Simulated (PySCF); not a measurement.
**One shape, several levels: C3H10Ti (TiHMe3)**

Wanted: a comparison of 6 runs (HF/3-21G, B3LYP/6-31G*, CAM-B3LYP/6-31G*, PBE0/def2-SVP, B2PLYP/6-31G**, SVWN5/def2-SVPD) of C3H10Ti (TiHMe3). Input form: a Python script.

The calculation is run with PySCF 2.14.0.

## (1) The molecule

C3H10Ti has 14 atoms, charge 0, and is taken as a singlet. SMILES: `[H][Ti]([CH3])([CH3])[CH3]`. Geometry: a GFN2-xTB relaxation, a rough one for these elements and not checked as a minimum.

Bond lengths: Ti1–C3 2.087 Å, Ti1–C7 2.087 Å, Ti1–C11 2.087 Å, Ti1–H2 1.672 Å, C3–H4 1.105 Å, C3–H5 1.099 Å, C3–H6 1.105 Å, C7–H8 1.105 Å, C7–H9 1.099 Å, C7–H10 1.105 Å, C11–H12 1.104 Å, C11–H13 1.105 Å, C11–H14 1.099 Å. Some angles: C3–Ti1–C7 104.8°, C3–Ti1–C11 104.8°, C7–Ti1–C11 104.8°, Ti1–C3–H4 109.4°, Ti1–C3–H5 113.8°, Ti1–C3–H6 109.6°, H2–Ti1–C3 113.9°, H2–Ti1–C7 113.8°, H2–Ti1–C11 113.8°, Ti1–C7–H8 109.5°.

## (2) Energy and gradient at HF/3-21G (run 1)

Input file run.py:

```python
import pyscf.grad
from pyscf import gto, scf

molecule = gto.M(
    atom='''
Ti   0.004830   0.006630   0.693130
H    0.013630   0.021270   2.365350
C    1.908140   0.007560  -0.162980
H    2.481830   0.871340   0.217890
H    1.900090   0.062610  -1.260540
H    2.445460  -0.912240   0.129100
C   -0.962840   1.647310  -0.159990
H   -2.015110   1.670940   0.175280
H   -0.956400   1.642780  -1.258730
H   -0.477120   2.579290   0.180610
C   -0.947680  -1.658820  -0.128240
H   -2.006860  -1.670750   0.184550
H   -0.470850  -2.580150   0.250970
H   -0.917110  -1.687760  -1.226420
''',
    max_memory=1860,
    spin=0,
    basis='3-21g',
    verbose=4,
)

myscf = scf.RHF(molecule)
myscf.conv_tol = 1e-10
myscf.kernel()
if not myscf.converged:
    myscf = myscf.newton().run(myscf.mo_coeff, myscf.mo_occ)

e_final = myscf.e_tot
print('E(%s) = %.9f' % ('HF', e_final))
grad = myscf.Gradients().kernel()
dip = myscf.dip_moment()
pop, q = myscf.mulliken_pop()
```

Launch:

```
$ OMP_NUM_THREADS=1 python run.py
```

What it wrote:

```text
PySCF version 2.14.0

[... 70 lines left out ...]
converged SCF energy = -962.957776109393
[... 12 lines left out ...]
Dipole moment(X, Y, Z, Debye):  0.00095, -0.00334, -0.55872
[... 89 lines left out ...]
charge of   13H =      0.23578
```

It took 8.1 s on 1 thread of Intel Xeon at 2.70GHz, shared host; peak memory 0.15 GiB.

## (3) Energy and gradient at B3LYP/6-31G(d) (spherical functions) (run 2)

Input file mol.xyz:

```xyz
14
C3H10Ti
Ti     0.004830     0.006630     0.693130
H      0.013630     0.021270     2.365350
C      1.908140     0.007560    -0.162980
H      2.481830     0.871340     0.217890
H      1.900090     0.062610    -1.260540
H      2.445460    -0.912240     0.129100
C     -0.962840     1.647310    -0.159990
H     -2.015110     1.670940     0.175280
H     -0.956400     1.642780    -1.258730
H     -0.477120     2.579290     0.180610
C     -0.947680    -1.658820    -0.128240
H     -2.006860    -1.670750     0.184550
H     -0.470850    -2.580150     0.250970
H     -0.917110    -1.687760    -1.226420
```

Input file calc.py:

```python
from pyscf import gto, dft

mol = gto.Mole()
mol.atom = 'mol.xyz'
mol.charge = 0
mol.max_memory = 1860
mol.verbose = 4
mol.basis = '6-31g*'
mol.spin = 0
mol.build()

mf = dft.RKS(mol)
mf.xc = 'b3lyp'
mf.conv_tol = 1e-10
mf.grids.level = 5
mf.kernel()
if not mf.converged:
    mf = mf.newton().run(mf.mo_coeff, mf.mo_occ)

energy = mf.e_tot
print('Final energy', energy)
grad = mf.nuc_grad_method().kernel()
dip = mf.dip_moment()
pop, q = mf.mulliken_pop()
```

Launch:

```
$ OMP_NUM_THREADS=1 python calc.py
```

What it wrote:

```text
PySCF version 2.14.0

[... 86 lines left out ...]
converged SCF energy = -969.700549751885
Final energy -969.700549751885
[... 12 lines left out ...]
Dipole moment(X, Y, Z, Debye): -0.00166, -0.00636, -0.83921
[... 111 lines left out ...]
charge of   13H =      0.19091
```

Run time: 96 s. Hardware: 1 thread of Intel Xeon at 2.70GHz, shared host; peak memory 0.99 GiB.

Runs 3 to 5 aren't shown in full; the table further down has their settings and results.

## (4) Energy and forces at SVWN5/def2-SVPD (run 6)

Input file geometry.xyz:

```xyz
14

Ti     0.004830     0.006630     0.693130
H      0.013630     0.021270     2.365350
C      1.908140     0.007560    -0.162980
H      2.481830     0.871340     0.217890
H      1.900090     0.062610    -1.260540
H      2.445460    -0.912240     0.129100
C     -0.962840     1.647310    -0.159990
H     -2.015110     1.670940     0.175280
H     -0.956400     1.642780    -1.258730
H     -0.477120     2.579290     0.180610
C     -0.947680    -1.658820    -0.128240
H     -2.006860    -1.670750     0.184550
H     -0.470850    -2.580150     0.250970
H     -0.917110    -1.687760    -1.226420
```

Input file input.py:

```python
from pyscf import gto, dft

mol = gto.Mole()
mol.atom = 'geometry.xyz'
mol.spin = 0
mol.max_memory = 1860
mol.basis = 'def2-svpd'
mol.verbose = 3
mol.build()

mf = dft.RKS(mol, xc='svwn')
mf.grids.level = 5
mf.conv_tol = 1e-10
mf.kernel()
if not mf.converged:
    mf = mf.newton().run(mf.mo_coeff, mf.mo_occ)

e_tot = mf.e_tot
print('E = %.10f Eh' % e_tot)
grad = mf.nuc_grad_method().kernel()
mf.analyze()
```

Launch:

```
$ OMP_NUM_THREADS=1 python input.py
```

What it wrote:

```text
converged SCF energy = -966.353050068816
[... 33 lines left out ...]
MO #24  energy= -0.241049046539622 occ= 2
[... 29 lines left out ...]
MO #54  energy= 0.210877534534088  occ= 0
[... 29 lines left out ...]
MO #84  energy= 0.457837244683539  occ= 0
[... 29 lines left out ...]
MO #114 energy= 1.00767234009194   occ= 0
[... 29 lines left out ...]
MO #144 energy= 1.85784999390449   occ= 0
[... 29 lines left out ...]
MO #174 energy= 3.03789204674647   occ= 0
[... 15 lines left out ...]
Dipole moment(X, Y, Z, Debye): -0.00224, -0.00639, -0.79968
```

It took 2 min on 1 thread of Intel Xeon at 2.70GHz, shared host; peak memory 1.6 GiB.

## (5) The series

```csv
run,level,integration grid,task,energy (Eh),dipole moment (D),HOMO energy (eV),LUMO energy (eV),wall time
1,HF/3-21G,–,gradient,-962.957776,0.56,-11.03,1.86,8.1 s
2,B3LYP/6-31G* (spherical functions),5,gradient,-969.700550,0.84,-7.44,-1.97,96 s
3,CAM-B3LYP/6-31G* (spherical functions),5,gradient,-969.612346,0.75,-9.11,-0.49,3 min
4,PBE0/def2-SVP,5,gradient,-969.181105,0.62,-7.79,-1.83,1.8 min
5,B2PLYP/6-31G** (spherical functions),5,energy,-969.317733,0.64,-8.93,0.01,61 s
6,SVWN5/def2-SVPD,5,gradient,-966.353050,0.80,-6.50,-3.45,2 min
```

## (6) Results

| quantity | value |
| --- | --- |
| run 6: total energy | -966.35305 Eh |
| run 6: dipole moment | 0.80 D |
| run 6: HOMO energy | -6.50 eV |
| run 6: LUMO energy | -3.45 eV |
| run 6: HOMO–LUMO gap | 3.05 eV |
| run 6: largest force on an atom | 2.023 eV/Å |

What this shows: The dipole moment (its size) runs from 0.56 D (HF/3-21G) to 0.84 D (B3LYP/6-31G*). The two ends differ in method and basis. The HOMO–LUMO gap runs from 3.05 eV (SVWN5/def2-SVPD) to 12.89 eV (HF/3-21G). Totals of different functionals can't be ranked against each other. All runs together took 9.5 min, the longest 3 min.
